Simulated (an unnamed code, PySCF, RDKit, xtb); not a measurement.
**Solving BSnHClO, step by step**

Given the formula BSnHClO (odd number of electrons) and nothing else, which arrangement of the atoms is the most stable in the gas at 298.15 K, and what are its properties?

Plan: many cheap relaxations first (GFN2-xTB), then density-functional screening, relaxation at B3LYP-D3(BJ)/def2-SVP, vibrations and a final energy. The numbers are computed, not measured.

3 further runs of the same task are left out: 1 that didn't finish, 2 set aside as unsound or not needed.

## (1) Drawing up candidates

A program enumerates the bonding patterns with one Lewis structure each (two rings at most, one unusual centre or charged pair), with their diastereomers. O–O, O–halogen and N–halogen bonds and N–N–N chains are not drawn. That gives 21 candidates.

c081 [O]=[SnH][B]Cl; c095 Cl[B-]1=[Sn][OH+]1; c171 Cl[B]1[O][SnH]1; c193 O=[B][SnH][Cl]; c197 [B+]=[Sn@H-]([O])[Cl]; c227 Cl[B][O][SnH]; c351 [Cl][Sn@@H]1[B][O]1; c375 O/[B]=[Sn]/[Cl]; c458 [B]=[Sn]([OH])[Cl]; c514 [O]=[Sn][BH]Cl; c518 [B][O][SnH][Cl]; c545 O/[B]=[Sn]\[Cl]; c590 [O][B](Cl)[SnH]; c627 [O][BH][Sn][Cl]; c694 [Cl][Sn]1[BH][O]1; c719 [BH][Sn](=[O])[Cl]; c728 [OH]/[Sn]=[B]/Cl; c768 [Cl][Sn-]1[B][OH+]1; c826 [BH][O][Sn][Cl]; c919 Cl[B@@H-]1[O+]=[Sn]1; c930 [OH]/[Sn]=[B]\Cl.

Candidates are built by distance geometry, with a force field where one applies, in up to four conformers (letters a to d). 13 starts with atoms placed at random are added, to find patterns that the rules miss.

## (2) Search with GFN2-xTB

All 63 starts are relaxed the same way. One of them, c128 (atoms placed at random), in full:

start.xyz

```xyz
5
c128
B      0.574970    -0.110870     1.341950
Cl     1.558210    -1.166410     0.155970
O     -1.793960     0.332060     0.470130
Sn    -0.908220    -0.559780    -0.942410
H     -1.386320    -1.398270     0.510010
```

The run is started by

```bash
$ xtb start.xyz --gfn 2 --opt --uhf 1
```

What it wrote, cut to the lines that bear on the results:

```text
* xtb version 6.7.1
[...]
          :  # basis functions                  29          :
[...]
          :  # electrons                        21          :
[...]
          :  Hamiltonian                  GFN2-xTB          :
[...]
          :  net charge                          0          :
          :  unpaired electrons                  1          :
[...]
   *** convergence criteria satisfied after 33 iterations ***
[...]
   *** GEOMETRY OPTIMIZATION CONVERGED AFTER 23 ITERATIONS ***
[...]
   *** convergence criteria satisfied after 3 iterations ***
[...]
         ::                     SUMMARY                     ::
         :::::::::::::::::::::::::::::::::::::::::::::::::::::
         :: total energy             -12.511988955349 Eh    ::
         :: gradient norm              0.000512406838 Eh/a0 ::
         :: HOMO-LUMO gap              1.560815200082 eV    ::
         ::.................................................::
         :: SCC energy               -12.546262192128 Eh    ::
         :: -> isotropic ES            0.038133585032 Eh    ::
         :: -> anisotropic ES          0.000542895828 Eh    ::
         :: -> anisotropic XC         -0.002523757109 Eh    ::
         :: -> dispersion             -0.004150983735 Eh    ::
         :: repulsion energy           0.034273236778 Eh    ::
         :: add. restraining           0.000000000000 Eh    ::
         :: total charge               0.000000000000 e     ::
         :::::::::::::::::::::::::::::::::::::::::::::::::::::
[...]
        11        1.0000           -0.3118909              -8.4870 (HOMO)
        12                         -0.2545320              -6.9262 (LUMO)
[...]
     #   Z          covCN         q      C6AA      α(0)
     1   5 B        1.820     0.342    34.053    12.293
     2  17 Cl       1.555    -0.160   104.206    15.618
     3   8 O        1.443    -0.434    21.729     6.281
     4  50 Sn       2.469     0.411   384.622    39.301
     5   1 H        0.843    -0.159     8.236     4.499
[...]
     #   Z sym  total        # sym  WBO       # sym  WBO       # sym  WBO
 ---------------------------------------------------------------------------
     1   5 B    2.599 --     3 O    1.767     2 Cl   0.700     4 Sn   0.128
     2  17 Cl   1.400 --     1 B    0.700     4 Sn   0.647
     3   8 O    2.358 --     1 B    1.767     4 Sn   0.539
     4  50 Sn   2.276 --     5 H    0.962     2 Cl   0.647     3 O    0.539
                             1 B    0.128
     5   1 H    0.975 --     4 Sn   0.962
 ---------------------------------------------------------------------------
[...]
molecular dipole:
                 x           y           z       tot (Debye)
 q only:        0.252       0.067      -0.674
   full:        0.096       0.311      -1.536       3.991
molecular quadrupole (traceless):
[...]
          | TOTAL ENERGY              -12.511988955349 Eh   |
          | GRADIENT NORM               0.000512406838 Eh/α |
          | HOMO-LUMO GAP               1.560815200082 eV   |
           -------------------------------------------------
[...]
```

## (3) The minima found

63 of the 63 relaxations converged; 41 ended on a minimum already found. 22 distinct structures remain:

```csv
label,start,SMILES after,spin,energy (kcal/mol),note
c826a,drawn,[BH][O][Sn][Cl],doublet,0.0,
c842,random,[BH][O][Sn][Cl],doublet,0.0,
c919a,drawn and random,B1[O][Sn]<-[Cl]1,doublet,3.7,bonds changed
c694b,drawn and random,[BH][O].[Cl][Sn] ‡,doublet,3.9,loosely bound
c270,random,ClB[O][Sn],doublet,12.7,
c627a,drawn,[BH][O].[Cl][Sn] ‡,doublet,12.9,fell apart
c351a,drawn and random,O=[B][SnH][Cl],doublet,24.1,bonds changed
c227c,drawn,Cl[B][O][SnH],doublet,25.7,
c145,random and drawn,[B][O].[Cl][SnH] ‡,doublet,26.2,loosely bound
c402,random and drawn,[O][B][Cl].[SnH] ‡,doublet,26.2,loosely bound
c128,random,[B]1[O][SnH][Cl]1 ‡,doublet,31.0,
c911,random and drawn,O[B][Sn][Cl],doublet,43.1,
c545a,drawn,[OH][B][Sn][Cl] ‡,doublet,43.1,
c095a,drawn,O[B]1[Cl]->[Sn]1,doublet,43.3,bonds changed
c514a,drawn,[O]=[Sn][BH]Cl,doublet,77.3,
c728a,drawn,[OH][Sn][B][Cl] ‡,doublet,78.5,
c757,random,[OH][Sn][B]Cl,doublet,78.8,
c728b,drawn,[OH][Sn][B][Cl] ‡,doublet,78.8,
c197a,drawn,[O]=[SnH][B]Cl,doublet,124.1,bonds changed
c719b,drawn,[BH][Sn](=[O])[Cl],doublet,127.9,
c458a,drawn,[B]=[Sn]([OH])[Cl],doublet,129.1,
c064,random,[B][Cl][SnH][O] ‡,doublet,130.5,
```

‡ marks the bonded skeleton alone, with all bonds drawn single: no Lewis structure was assigned that passes a check against the bond lengths.

GFN2-xTB has no spin polarisation, so it can't rank spin states and is rough for open shells.

## (4) Second filter: single points

A choice of the minima (the low ones first, few conformers of a pattern, up to a cap) and the lowest that fell apart get a single point at r2SCAN-D4/def2-SVP on the tight-binding geometry, and one at HF/STO-3G for comparison. The first, c826a:

input.yaml

```yaml
crystal:
  periodic: [false, false, false]
  atoms:
    - {symbol: B, position_ang: [-1.881772, -0.151777, -0.101186]}
    - {symbol: Cl, position_ang: [-2.052375, -4.361421, 0.395858]}
    - {symbol: O, position_ang: [-1.593934, -1.118453, -0.748794]}
    - {symbol: Sn, position_ang: [-1.207579, -3.317894, -1.583493]}
    - {symbol: H, position_ang: [-2.147052, 0.778432, 0.505628]}
basis:
  gaussian: {orbitals: def2-SVP}
hamiltonian: {xc: {name: r2SCAN}, dispersion: d4}
scf: {lower_state_search: off}
output: {orbitals: {seedname: orbitals}}
magnetization: {spin_polarized: true, initial_magnetization: 1}
```

The run is started by

```bash
$ dft run input.yaml --threads 1 --pin off --max-ram 2610MiB --events-out events.jsonl --progress --plain --runs-dir runs
```

What it wrote, cut to the lines that bear on the results:

```text
Warning: RAYON_NUM_THREADS=1 ignored (pool sized by the plan → 1); use --threads N
Functional definition: r2SCAN
  name "r2SCAN"
[...]
841 factors; their error is unknown
[...]
mean field -21089.35629302 eV, -775.0195488893 hartree, gradient 6.6e-6 eV, S^2 0.755545; 0 other end points of the search recorded, 0 dependent functions left out
reference -21089.35630622 eV, -775.0195493744 hartree; 27, 26 occupied and 50, 51 virtual orbitals, 841 factors
Total energy: -21089.38666913 eV, -775.0206651909 hartree
Checks for a lower state left out: stability, starts, cluster_reference, orbital_swaps, neighbouring_geometries, increment
```

Run time: 6.3 s. Hardware: 1 thread of AMD EPYC (Zen 3), shared host; peak memory 0.12 GiB.

Relative energies in kcal/mol, each column from its lowest structure that stays in one piece:

```csv
label,SMILES,spin,GFN2-xTB,HF/STO-3G,r2SCAN-D4/def2-SVP
c919a,B1[O][Sn]<-[Cl]1,doublet,3.7,1.5,0.0
c270,ClB[O][Sn],doublet,12.7,4.2,3.6
c694b,[BH][O].[Cl][Sn] ‡,doublet,3.9,22.3,12.2
c826a,[BH][O][Sn][Cl],doublet,0.0,9.3,13.3
c842,[BH][O][Sn][Cl],doublet,0.0,9.7,13.5
c627a,[BH][O].[Cl][Sn] ‡,doublet,12.9,26.7,23.7
c351a,O=[B][SnH][Cl],doublet,24.1,0.0,30.4
c402,[O][B][Cl].[SnH] ‡,doublet,26.2,70.7,31.9
c227c,Cl[B][O][SnH],doublet,25.7,62.9,32.9
c145,[B][O].[Cl][SnH] ‡,doublet,26.2,67.1,63.9
```

‡ marks the bonded skeleton alone, with all bonds drawn single: no Lewis structure was assigned that passes a check against the bond lengths.

## (5) A second chance for lost patterns

Some ordinary bonding patterns rearranged or fell apart under GFN2-xTB. Their starts are relaxed at r2SCAN-D4/def2-SVP instead (label ending in r). The first, c171ar:

input.yaml

```yaml
crystal:
  periodic: [false, false, false]
  atoms:
    - symbol: B
      position_ang: [-0.208351, -0.462652, -0.868115]
    - symbol: Cl
      position_ang: [-0.040157, 0.036726, 0.842841]
    - symbol: O
      position_ang: [-0.047929, -0.081803, -2.314189]
    - symbol: Sn
      position_ang: [0.795244, -1.830859, -2.486173]
    - symbol: H
      position_ang: [2.516465, -1.655469, -2.466870]
basis:
  gaussian: {orbitals: def2-SVP}
magnetization: {spin_polarized: true, initial_magnetization: 1}
hamiltonian: {xc: r2scan, dispersion: d4}
relax: {f_tol: 0.01}
output: {orbitals: {seedname: orbitals}}
```

The run is started by

```bash
$ dft run input.yaml --threads 1 --pin off --max-ram 2610MiB --events-out events.jsonl --progress --plain --runs-dir runs
```

What it wrote, cut to the lines that bear on the results:

```text
Warning: RAYON_NUM_THREADS=1 ignored (pool sized by the plan → 1); use --threads N
[...]
[... 2 set-up lines as earlier in the session ...]
[...]
841 factors; their error is unknown
[...]
mean field -21086.90614742 eV, -774.9295076995 hartree, gradient 4.8e-5 eV, S^2 0.785870; 1 other end points of the search recorded, 0 dependent functions left out
[...]
reference -21086.90615898 eV, -774.9295081240 hartree; 27, 26 occupied and 50, 51 virtual orbitals, 841 factors
relax step   1: F+E_penalty+E_count = -21086.93509922 eV  Δ(F+E_penalty+E_count) = +0.000e0 eV  max|allowed force component| = 5.922e0 eV/Å  Δτ_max = 0.0000 Å  (47 SCF iters, accepted)
[...]
relax step   3: F+E_penalty+E_count = -21088.71468948 eV  Δ(F+E_penalty+E_count) = -4.675e-1 eV  max|allowed force component| = 1.574e0 eV/Å  Δτ_max = 0.1932 Å  (44 SCF iters, accepted)
[...]
relax step  10: F+E_penalty+E_count = -21088.87171044 eV  Δ(F+E_penalty+E_count) = -1.173e-4 eV  max|allowed force component| = 9.204e-3 eV/Å  Δτ_max = 0.0256 Å  (37 SCF iters, accepted)
841 factors; their error is unknown
[...]
mean field -21088.84204104 eV, -775.0006504777 hartree, gradient 1.7e-5 eV, S^2 0.761106; 1 other end points of the search recorded, 0 dependent functions left out
[...]
reference -21088.84205273 eV, -775.0006509071 hartree; 27, 26 occupied and 50, 51 virtual orbitals, 841 factors
Total energy: -21088.87172213 eV, -775.0017412375 hartree
Atom 0 at     0.053190    -0.358938    -0.904794 Å, force    -0.004932     0.005310    -0.009204 eV/Å
Atom 1 at    -0.288802    -0.000266     0.748901 Å, force    -0.002271     0.003426     0.008947 eV/Å
Atom 2 at     0.063337     0.072290    -2.093030 Å, force    -0.000390     0.001847     0.008775 eV/Å
Atom 3 at     0.759272    -2.138399    -2.410953 Å, force     0.003122    -0.008593    -0.004483 eV/Å
Atom 4 at     2.428276    -1.568743    -2.632629 Å, force     0.004471    -0.001990    -0.004035 eV/Å
Dipole moment:    -0.012019    -0.293810     0.129398 e Å
```

It took 3.1 min on 1 thread of AMD EPYC (Zen 3), shared host; peak memory 0.22 GiB.

Energies at r2SCAN-D4/def2-SVP after that relaxation, from the lowest structure of the screen (which was not relaxed at this level):

```csv
label,SMILES,spin,energy (kcal/mol)
c171ar,Cl[B]1[O][SnH]1,doublet,25.2
c694ar,[Cl][Sn]1[BH][O]1,doublet,9.0
```

## (6) Refinement at B3LYP-D3(BJ)/def2-SVP

6 candidates are relaxed at B3LYP-D3(BJ)/def2-SVP (chosen among the lowest in one piece). The first, c919a:

input.yaml

```yaml
crystal:
  periodic: [false, false, false]
  atoms:
    - {symbol: B, position_ang: [0.253639, -1.418100, -1.514882]}
    - {symbol: Cl, position_ang: [-0.306904, 0.275802, -0.947250]}
    - {symbol: O, position_ang: [1.486680, -1.426872, -1.819619]}
    - {symbol: Sn, position_ang: [2.221251, 0.679695, -1.464697]}
    - {symbol: H, position_ang: [-0.561499, -2.248086, -1.525215]}
basis:
  gaussian:
    orbitals: def2-SVP
relax:
  f_tol: 0.003
magnetization:
  spin_polarized: true
  initial_magnetization: 1
hamiltonian:
  xc: {name: B3LYP}
  dispersion: d3bj
```

The run is started by

```bash
$ dft run input.yaml --threads 1 --pin off --max-ram 2610MiB --events-out events.jsonl --progress --plain --runs-dir runs
```

What it wrote, cut to the lines that bear on the results:

```text
Warning: RAYON_NUM_THREADS=1 ignored (pool sized by the plan → 1); use --threads N
[...]
Functional definition: B3LYP
  name "B3LYP"
[...]
904 factors; integrals over basis functions are off by at most 3.3e-4 eV
[...]
mean field -21092.42908352 eV, -775.1324718576 hartree, gradient 6.0e-5 eV, S^2 0.752134; 2 other end points of the search recorded, 0 dependent functions left out
[...]
reference -21092.42929986 eV, -775.1324798078 hartree; 27, 26 occupied and 50, 51 virtual orbitals, 904 factors
relax step   1: F+E_penalty+E_count = -21092.69458090 eV  Δ(F+E_penalty+E_count) = +0.000e0 eV  max|allowed force component| = 1.444e0 eV/Å  Δτ_max = 0.0000 Å  (40 SCF iters, accepted)
[...]
relax step   7: F+E_penalty+E_count = -21092.88332840 eV  Δ(F+E_penalty+E_count) = -2.071e-4 eV  max|allowed force component| = 4.471e-3 eV/Å  Δτ_max = 0.0050 Å  (29 SCF iters, accepted)
[...]
relax step   8: F+E_penalty+E_count = -21092.88332982 eV  Δ(F+E_penalty+E_count) = -1.417e-6 eV  max|allowed force component| = 7.523e-4 eV/Å  Δτ_max = 0.0003 Å  (24 SCF iters, accepted)
904 factors; integrals over basis functions are off by at most 3.9e-4 eV
mean field -21092.62095175 eV, -775.1395228848 hartree, gradient 1.9e-5 eV, S^2 0.752063; 3 other end points of the search recorded, 0 dependent functions left out
[...]
reference -21092.62117059 eV, -775.1395309271 hartree; 27, 26 occupied and 50, 51 virtual orbitals, 904 factors
Total energy: -21092.88354866 eV, -775.1491731434 hartree
Atom 0 at     0.252111    -1.383312    -1.505514 Å, force     0.000419     0.000619     0.000046 eV/Å
Atom 1 at    -0.456824     0.276052    -0.909815 Å, force     0.000335    -0.000617    -0.000230 eV/Å
Atom 2 at     1.511358    -1.361009    -1.809163 Å, force     0.000055     0.000406     0.000110 eV/Å
Atom 3 at     2.333732     0.609860    -1.510413 Å, force    -0.000057    -0.000055    -0.000012 eV/Å
Atom 4 at    -0.547210    -2.279152    -1.536757 Å, force    -0.000752    -0.000353     0.000086 eV/Å
Dipole moment:     0.259176     0.312203     0.015665 e Å
```

Wall time 1.9 min (1 thread of AMD EPYC (Zen 3), shared host); peak memory 0.23 GiB.

Energy change by step (eV): 0.0000, -0.1815, -0.1876, -0.1878, -0.1875, -0.1885, -0.1887, -0.1887.

After the run. Bond lengths: B1–Cl2 1.900 Å, B1–O3 1.296 Å, Cl2–Sn4 2.874 Å, O3–Sn4 2.156 Å, B1–H5 1.201 Å. Angles: B1–Cl2–Sn4 71.0°, Cl2–B1–O3 114.9°, B1–O3–Sn4 110.7°, Cl2–Sn4–O3 63.4°, Cl2–B1–H5 114.3°, O3–B1–H5 130.8°.

## (7) The relaxed candidates

```csv
label,spin,r2SCAN-D4/def2-SVP (kcal/mol),"B3LYP-D3(BJ)/def2-SVP, relaxed (kcal/mol)",time,note
c694ar,doublet,9.0,0.0,5.6 min,same minimum as c919a
c270,doublet,3.6,0.0,4.1 min,same minimum as c919a
c826a,doublet,13.3,0.0,3.6 min,same minimum as c919a
c919a,doublet,0.0,0.0,1.9 min,rearranged to ClB[O][Sn]
c842,doublet,13.5,0.0,4.2 min,same minimum as c919a
c694b,doublet,12.2,0.0,5.9 min,same minimum as c919a
```

c694ar: Bond lengths: B1–Cl2 1.900 Å, B1–O3 1.296 Å, Cl2–Sn4 2.874 Å, O3–Sn4 2.156 Å, B1–H5 1.201 Å. Angles: B1–Cl2–Sn4 71.0°, Cl2–B1–O3 114.9°, B1–O3–Sn4 110.7°, Cl2–Sn4–O3 63.4°, Cl2–B1–H5 114.3°, O3–B1–H5 130.8°.

c270: Bond lengths: B1–Cl2 1.900 Å, B1–O3 1.296 Å, Cl2–Sn4 2.874 Å, O3–Sn4 2.156 Å, B1–H5 1.201 Å. Angles: B1–Cl2–Sn4 71.0°, Cl2–B1–O3 114.9°, B1–O3–Sn4 110.7°, Cl2–Sn4–O3 63.4°, Cl2–B1–H5 114.3°, O3–B1–H5 130.8°.

c826a: Bond lengths: B1–Cl2 1.900 Å, B1–O3 1.296 Å, Cl2–Sn4 2.875 Å, O3–Sn4 2.156 Å, B1–H5 1.201 Å. Angles: B1–Cl2–Sn4 70.9°, Cl2–B1–O3 114.9°, B1–O3–Sn4 110.7°, Cl2–Sn4–O3 63.4°, Cl2–B1–H5 114.3°, O3–B1–H5 130.8°.

c919a: Bond lengths: B1–Cl2 1.900 Å, B1–O3 1.296 Å, Cl2–Sn4 2.874 Å, O3–Sn4 2.156 Å, B1–H5 1.201 Å. Angles: B1–Cl2–Sn4 71.0°, Cl2–B1–O3 114.9°, B1–O3–Sn4 110.7°, Cl2–Sn4–O3 63.4°, Cl2–B1–H5 114.3°, O3–B1–H5 130.8°.

## (8) Are they minima? Harmonic frequencies

The lowest few in one piece go on as finalists. Harmonic vibrations at B3LYP-D3(BJ)/def2-SVP test each finalist and give the zero-point energy and the thermal terms. The first, c919a:

input.yaml

```yaml
crystal:
  periodic: [false, false, false]
  atoms:
    - {symbol: B, position_ang: [0.252111, -1.383312, -1.505514]}
    - {symbol: Cl, position_ang: [-0.456824, 0.276052, -0.909815]}
    - {symbol: O, position_ang: [1.511358, -1.361009, -1.809163]}
    - {symbol: Sn, position_ang: [2.333732, 0.609860, -1.510413]}
    - {symbol: H, position_ang: [-0.547210, -2.279152, -1.536757]}
basis:
  gaussian:
    orbitals: def2-SVP
hamiltonian:
  xc: {name: B3LYP}
  dispersion: d3bj
scf:
  lower_state_search: "off"
phonons: {}
magnetization:
  spin_polarized: true
  initial_magnetization: 1
```

The run is started by

```bash
$ dft run input.yaml --threads 1 --pin off --max-ram 2610MiB --events-out events.jsonl --progress --plain --runs-dir runs
```

What it wrote, cut to the lines that bear on the results:

```text
Warning: RAYON_NUM_THREADS=1 ignored (pool sized by the plan → 1); use --threads N
[... 2 set-up lines as earlier in the session ...]
[...]
904 factors; integrals over basis functions are off by at most 3.9e-4 eV
[...]
mean field -21092.62094702 eV, -775.1395227109 hartree, gradient 3.5e-6 eV, S^2 0.752063; 0 other end points of the search recorded, 0 dependent functions left out
[...]
reference -21092.62116446 eV, -775.1395307016 hartree; 27, 26 occupied and 50, 51 virtual orbitals, 904 factors
[...]
904 factors; integrals over basis functions are off by at most 3.9e-4 eV
mean field -21092.62074198 eV, -775.1395151760 hartree, gradient 2.7e-6 eV, S^2 0.752064; 0 other end points of the search recorded, 0 dependent functions left out
[...]
reference -21092.62095944 eV, -775.1395231674 hartree; 27, 26 occupied and 50, 51 virtual orbitals, 904 factors
[...]
904 factors; integrals over basis functions are off by at most 4.0e-4 eV
[...]
mean field -21092.62094409 eV, -775.1395226034 hartree, gradient 2.4e-6 eV, S^2 0.752063; 0 other end points of the search recorded, 0 dependent functions left out
[...]
reference -21092.62116153 eV, -775.1395305941 hartree; 27, 26 occupied and 50, 51 virtual orbitals, 904 factors
Total energy: -21092.88354252 eV, -775.1491729175 hartree
Atom 0 at     0.252111    -1.383312    -1.505514 Å, force     0.000541     0.000649     0.000021 eV/Å
Atom 1 at    -0.456824     0.276052    -0.909815 Å, force     0.000347    -0.000600    -0.000227 eV/Å
Atom 2 at     1.511358    -1.361009    -1.809163 Å, force    -0.000116     0.000158     0.000090 eV/Å
Atom 3 at     2.333732     0.609860    -1.510413 Å, force    -0.000016     0.000149     0.000029 eV/Å
Atom 4 at    -0.547210    -2.279152    -1.536757 Å, force    -0.000756    -0.000356     0.000087 eV/Å
Dipole moment:     0.259178     0.312204     0.015666 e Å
Vibrations: 122.87 195.97 360.37 444.47 625.84 811.17 1033.91 1468.07 2665.02 cm⁻¹, zero-point energy 0.479056 eV
Checks for a lower state left out: stability, starts, cluster_reference, orbital_swaps, neighbouring_geometries, increment
```

Run time: 3.4 min. Hardware: 1 thread of AMD EPYC (Zen 3), shared host; peak memory 0.18 GiB.

## (9) Zero-point energy and free-energy terms

At 298.15 K and 1 atm, ideal gas, rigid rotor and harmonic oscillator:

```csv
label,SMILES,spin,point group,lowest mode (cm⁻¹),zero-point (kcal/mol),G − E (kcal/mol)
c919a,ClB[O][Sn],doublet,Cs,123,11.0,-8.5
```

## (10) Last filter: a higher level

Each finalist gets a single point at CCSD(T)/def2-SVP + MP2/def2-TZVPP - MP2/def2-SVP.

c919a, CCSD(T)/def2-SVP:

input.yaml

```yaml
basis:
  gaussian:
    orbitals: def2-SVP
crystal:
  periodic: [false, false, false]
  atoms:
    - symbol: B
      position_ang: [0.252111, -1.383312, -1.505514]
    - symbol: Cl
      position_ang: [-0.456824, 0.276052, -0.909815]
    - symbol: O
      position_ang: [1.511358, -1.361009, -1.809163]
    - symbol: Sn
      position_ang: [2.333732, 0.609860, -1.510413]
    - symbol: H
      position_ang: [-0.547210, -2.279152, -1.536757]
magnetization:
  spin_polarized: true
  initial_magnetization: 1
correlation:
  method: ccsd_t
  frozen_orbitals: {O: 1, Cl: 5, B: 1, Sn: 4, H: 0}
scf:
  omitted_lower_state_checks: [cluster_reference]
```

The run is started by

```bash
$ dft run input.yaml --threads 1 --pin off --max-ram 2610MiB --events-out events.jsonl --progress --plain --runs-dir runs
```

What it wrote, cut to the lines that bear on the results:

```text
Warning: RAYON_NUM_THREADS=1 ignored (pool sized by the plan → 1); use --threads N
Functional definition: HF
  name "HF"
[...]
822 factors; integrals over basis functions are off by at most 1.2e-3 eV
[...]
mean field -21030.74492275 eV, -772.8656207602 hartree, gradient 2.7e-6 eV, S^2 0.764365; 4 other end points of the search recorded, 0 dependent functions left out
11 core orbitals not correlated: weight in the atoms' cores, before any rotation towards them, 1.000 or more for the frozen orbitals, at most 0.000 for the correlated occupied ones
reference -21030.74492275 eV, -772.8656207602 hartree; 16, 15 occupied and 50, 51 virtual orbitals, 822 factors
second order -12.85291424 eV of doubles, -0.00000000 eV of singles
cycle   1  -13.17345902 eV  change   -3.2e-1 eV  update   1.1e-1
[...]
cycle  10  -13.68214510 eV  change    2.4e-5 eV  update   2.8e-5
perturbative correction -0.41219927 eV, -0.0151480436 hartree
Total energy: -21044.83926711 eV, -773.3835783621 hartree
Checks for a lower state left out: cluster_reference
```

Wall time 41 s (1 thread of AMD EPYC (Zen 3), shared host); peak memory 0.46 GiB.

[end of part 1 of 2]
